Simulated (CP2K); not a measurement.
# CH2BrF (bromofluoromethane) at B3LYP/cc-pVDZ

Aim: the energy change on altering one bond length of CH2BrF (bromofluoromethane) at B3LYP/cc-pVDZ, from 2 runs. 

The results are computed with CP2K 2026.2.

4 further runs of the same task are left out: 3 that didn't finish, 1 set aside as unsound or not needed.

### Step 1. The molecule

CH2BrF: 5 atoms, total charge 0, spin state singlet. As SMILES, `FCBr`. The coordinates come from a PBE0-D4/def2-TZVP relaxation.

Bond lengths: F1–C2 1.352 Å, C2–Br3 1.935 Å, C2–H4 1.088 Å, C2–H5 1.088 Å. Angles: F1–C2–Br3 110.7°, F1–C2–H4 109.8°, F1–C2–H5 109.8°, Br3–C2–H4 106.9°, Br3–C2–H5 106.9°, H4–C2–H5 112.8°.

### Step 2. A single-point energy at B3LYP/cc-pVDZ

Contents of molecule.inp:

```
&GLOBAL
    PROJECT_NAME molecule
    RUN_TYPE ENERGY
    PRINT_LEVEL MEDIUM
&END GLOBAL
&FORCE_EVAL
    METHOD QS
    &DFT
        BASIS_SET_FILE_NAME ./cc_pvdz.basis
        POTENTIAL_FILE_NAME POTENTIAL
        &QS
            METHOD GAPW
            EPS_DEFAULT 1.0E-10
        &END QS
        &MGRID
            CUTOFF 280
            REL_CUTOFF 50
            NGRIDS 4
        &END MGRID
        &POISSON
            PERIODIC NONE
            POISSON_SOLVER MULTIPOLE
        &END POISSON
        &SCF
            SCF_GUESS ATOMIC
            EPS_SCF 1.0E-07
            MAX_SCF 80
            ADDED_MOS 3
            &DIAGONALIZATION
                ALGORITHM STANDARD
            &END DIAGONALIZATION
            &MIXING
                METHOD DIRECT_P_MIXING
                ALPHA 0.4
            &END MIXING
        &END SCF
        &XC
            &XC_FUNCTIONAL
                &HYB_GGA_XC_B3LYP
                &END HYB_GGA_XC_B3LYP
            &END XC_FUNCTIONAL
            &HF
                FRACTION 0.2
                &SCREENING
                    EPS_SCHWARZ 1.0E-10
                &END SCREENING
                &MEMORY
                    MAX_MEMORY 1050
                &END MEMORY
            &END HF
        &END XC
        &PRINT
            &MOMENTS
                PERIODIC F
                REFERENCE COM
                MAX_MOMENT 1
            &END MOMENTS
            &MO ON
                ENERGIES T
                OCCUPATION_NUMBERS T
                NDIGITS 6
                &EACH
                    QS_SCF 0
                &END EACH
                ADD_LAST NUMERIC
            &END MO
            &LOWDIN ON
            &END LOWDIN
            &HIRSHFELD OFF
            &END HIRSHFELD
            &MO_MOLDEN ON
                NDIGITS 8
            &END MO_MOLDEN
        &END PRINT
    &END DFT
    &SUBSYS
        &CELL
            ABC 9.4 8.9 8.9
            PERIODIC NONE
        &END CELL
        &COORD
            F      0.686900     1.170700     0.163000
            C      0.150000    -0.066700     0.076600
            Br    -1.544900    -0.012500    -0.855200
            H      0.807700    -0.713600    -0.500400
            H     -0.049700    -0.451500     1.074600
        &END COORD
        &TOPOLOGY
            &CENTER_COORDINATES
            &END CENTER_COORDINATES
        &END TOPOLOGY
        &KIND F
            BASIS_SET cc-pVDZ
            POTENTIAL ALL
            LEBEDEV_GRID 194
            RADIAL_GRID 100
        &END KIND
        &KIND C
            BASIS_SET cc-pVDZ
            POTENTIAL ALL
            LEBEDEV_GRID 194
            RADIAL_GRID 100
        &END KIND
        &KIND Br
            BASIS_SET cc-pVDZ
            POTENTIAL ALL
            LEBEDEV_GRID 194
            RADIAL_GRID 100
        &END KIND
        &KIND H
            BASIS_SET cc-pVDZ
            POTENTIAL ALL
            LEBEDEV_GRID 194
            RADIAL_GRID 100
        &END KIND
    &END SUBSYS
&END FORCE_EVAL
```

Started as:

```sh
OMP_NUM_THREADS=1 cp2k.psmp molecule.inp > molecule.out
```

Log:

```text
CP2K| version string:                                       CP2K version 2026.2
 CP2K| Input file name                                              molecule.inp

 GLOBAL| Basis set file name                                     ./cc_pvdz.basis
 GLOBAL| Potential file name                                           POTENTIAL
 GLOBAL| Coordinate file name                                      __STD_INPUT__
 GLOBAL| Method name                                                        CP2K
 GLOBAL| Project name                                                   molecule
 GLOBAL| Run type                                                         ENERGY
 GLOBAL| FFT library                                                       FFTW3
 GLOBAL| Diagonalization library                                       ScaLAPACK
 GLOBAL| Global print level                                               MEDIUM
 GLOBAL| Total number of message passing processes                             1
 GLOBAL| Number of threads for this process                                    1
 GLOBAL| CPU model name                                                  UNKNOWN

 CELL| Volume [angstrom^3]:                                           744.574000
 CELL| Vector a [angstrom]:       9.400     0.000     0.000   |a| =     9.400000
 CELL| Vector b [angstrom]:       0.000     8.900     0.000   |b| =     8.900000
 CELL| Vector c [angstrom]:       0.000     0.000     8.900   |c| =     8.900000
 CELL| Angle (b,c), alpha [degree]:                                    90.000000
 CELL| Angle (a,c), beta  [degree]:                                    90.000000
 CELL| Angle (a,b), gamma [degree]:                                    90.000000
 CELL| Numerically orthorhombic:                                             YES
 CELL| Periodicity                                                          NONE

 GENERATE|  Preliminary Number of Bonds generated:                             0
 GENERATE|  Achieved consistency in connectivity generation.

 PW_GRID| Information for grid number                                          1
 PW_GRID| Cutoff [a.u.]                                                     36.0
 PW_GRID| spherical cutoff:                                                   NO
 PW_GRID|   Bounds   1              0      49                Points:          50
 PW_GRID|   Bounds   2              0      49                Points:          50
 PW_GRID|   Bounds   3              0      49                Points:          50
 PW_GRID| Volume element (a.u.^3)  0.4020E-01     Volume (a.u.^3)      5024.6345
 PW_GRID| Grid span                                                    HALFSPACE

 DFT| Spin restricted Kohn-Sham (RKS) calculation                            RKS
 DFT| Multiplicity                                                             1
 DFT| Number of spin states                                                    1
 DFT| Charge                                                                   0
 DFT| Self-interaction correction (SIC)                                       NO
 DFT| Cutoffs: density                                              1.000000E-10
 DFT|          gradient                                             1.000000E-10
 DFT|          tau                                                  1.000000E-10
 DFT|          cutoff_smoothing_range                               0.000000E+00
 DFT| XC density smoothing                                                  NONE
 DFT| XC derivatives                                                          PW

 FUNCTIONAL| HYB_GGA_XC_B3LYP:
 FUNCTIONAL| {scale=1.000, spin-unpolarized}

[... 248 lines left out ...]
  Step     Update method      Time    Convergence         Total energy    Change
[... 1 line left out ...]
  Decoupling Energy:                                               0.0001371656
[... 1 line left out ...]
 POWELL| Error in trust region
 POWELL| Error in trust region
[... 2 lines left out ...]
  Decoupling Energy:                                               0.0001306589
[... 1 line left out ...]
  Decoupling Energy:                                               0.0001260604
[... 1 line left out ...]
  Decoupling Energy:                                               0.0001359660
[... 1 line left out ...]
  Decoupling Energy:                                               0.0001453564
[... 1 line left out ...]
  Decoupling Energy:                                               0.0001518095
[... 1 line left out ...]
  Decoupling Energy:                                               0.0001557713
[... 1 line left out ...]
  Decoupling Energy:                                               0.0001608192
[... 1 line left out ...]
  Decoupling Energy:                                               0.0001608474
[... 1 line left out ...]
  Decoupling Energy:                                               0.0001608318
[... 1 line left out ...]
  Decoupling Energy:                                               0.0001608398
[... 1 line left out ...]
  Decoupling Energy:                                               0.0001608396
[... 1 line left out ...]
  Decoupling Energy:                                               0.0001608391
[... 1 line left out ...]
  Decoupling Energy:                                               0.0001608393
[... 2 lines left out ...]
  *** SCF run converged in    14 steps ***

  Electronic density on regular grids:        -29.5284165520       22.4715834480
  Core density on regular grids:               52.0000000000        0.0000000000
  Hard and soft densities (Lebedev):          -60.3093676038      -37.8377611474
  Total Rho_soft + Rho1_hard - Rho1_soft      -52.0000230084
  Total charge density (r-space):              -0.0000230084
  Total Rho_soft + Rho0_soft (g-space):        -0.0000231075

  Overlap energy of the core charge distribution:               0.00000197005737
  Self energy of the core charge distribution:               -827.62932406758966
  Core Hamiltonian energy:                                  -2085.81822870560563
  Hartree energy:                                             172.89899634618791
  Exchange-correlation energy:                                -16.94928970516801
  Hartree-Fock Exchange energy:                               -21.10327328118506

  GAPW| Exc from hard and soft atomic rho1:                   -69.93282914335059
  GAPW| local Eh = 1 center integrals:                        135.23598766583737

  Total energy:                                             -2713.29795892081665

 MO| EIGENVALUES AND OCCUPATION NUMBERS
 MO|
 MO|  Index      Eigenvalue [a.u.]        Eigenvalue [eV]             Occupation
 MO|      1            -482.875974          -13139.723496               2.000000
 MO|      2             -62.528344           -1701.482769               2.000000
 MO|      3             -56.345134           -1533.229062               2.000000
[... 25 lines of this table left out ...]
 MO|     29               0.106543               2.899183               0.000000
 MO| Sum:                                                              52.000000
 MO| E(Fermi):           -0.286105 a.u.         -7.785322 eV
 MO| Band gap:            0.281632 a.u.          7.663583 eV

 !-----------------------------------------------------------------------------!
                     Mulliken Population Analysis

 #  Atom  Element  Kind  Atomic population                           Net charge
       1     F        1          9.188467                             -0.188467
       2     C        2          5.836146                              0.163854
       3     Br       3         35.110574                             -0.110574
       4     H        4          0.932830                              0.067170
       5     H        4          0.931983                              0.068017
 # Total charge                             52.000000                 -0.000000

 !-----------------------------------------------------------------------------!

 LOWDIN POPULATION ANALYSIS

 #  Atom  Element  Kind  Atomic population                           Net charge
       1     F        1          9.143522                             -0.143522
       2     C        2          6.178596                             -0.178596
       3     Br       3         34.968948                              0.031052
       4     H        4          0.854655                              0.145345
       5     H        4          0.854279                              0.145721
 # Total charge                             52.000000                 -0.000000

 ELECTRIC/MAGNETIC MOMENTS
  Reference Point [Bohr]              7.77389730      8.29979645      7.13539575
  Charges
    Electronic=    -52.00000000    Core=    52.00000000    Total=    -0.00000000
  Dipoles are based on the traditional operator.
  Dipole moment [Debye]
    X=  0.8386212E+00 Y= -0.1369745E+01 Z=  0.6935817E+00  Total=      1.7494406

 ENERGY| Total FORCE_EVAL ( QS ) energy [hartree]          -2713.297958920816654

 MEMORY| Estimated peak process memory [MiB]                                 466

 -------------------------------------------------------------------------------
 ----                             MULTIGRID INFO                            ----
 -------------------------------------------------------------------------------
 count for grid        1:         162832          cutoff [a.u.]          140.00
 count for grid        2:           6699          cutoff [a.u.]           46.67
 count for grid        3:           3173          cutoff [a.u.]           15.56
 count for grid        4:             64          cutoff [a.u.]            5.19
 total gridlevel count  :         172768

 -------------------------------------------------------------------------------
 -                                                                             -
 -                                T I M I N G                                  -
 -                                                                             -
 -------------------------------------------------------------------------------
 SUBROUTINE                       CALLS  ASD         SELF TIME        TOTAL TIME
                                MAXIMUM       AVERAGE  MAXIMUM  AVERAGE  MAXIMUM
 CP2K                                 1  1.0    0.014    0.014   54.832   54.832
 qs_energies                          1  2.0    0.000    0.000   54.417   54.417
 scf_env_do_scf                       1  3.0    0.000    0.000   54.232   54.232
 scf_env_do_scf_inner_loop           14  4.0    0.001    0.001   54.232   54.232
 qs_ks_update_qs_env                 14  5.0    0.000    0.000   52.573   52.573
 rebuild_ks_matrix                   14  6.0    0.000    0.000   52.572   52.572
 qs_ks_build_kohn_sham_matrix        14  7.0    0.002    0.002   52.572   52.572
 hfx_ks_matrix                       14  8.0    0.000    0.000   25.682   25.682
 integrate_four_center               14  9.0    0.009    0.009   25.681   25.681
 integrate_four_center_main          14 10.0    0.002    0.002   21.098   21.098
 integrate_four_center_bin           14 11.0   21.096   21.096   21.096   21.096
 qs_vxc_create                       14  8.0    0.000    0.000   12.893   12.893
 xc_vxc_pw_create                    14  9.0    0.067    0.067   12.893   12.893
 xc_functional_eval                 154 10.1    0.001    0.001   10.711   10.711
 libxc_lda_eval                     154 11.1   10.706   10.706   10.709   10.709
 -------------------------------------------------------------------------------

 -------------------------------------------------------------------------------
```

Run time: 56 s. Hardware: 1 thread of Arm Neoverse N1, shared host; peak memory 0.45 GiB.

[end of part 1 of 2]
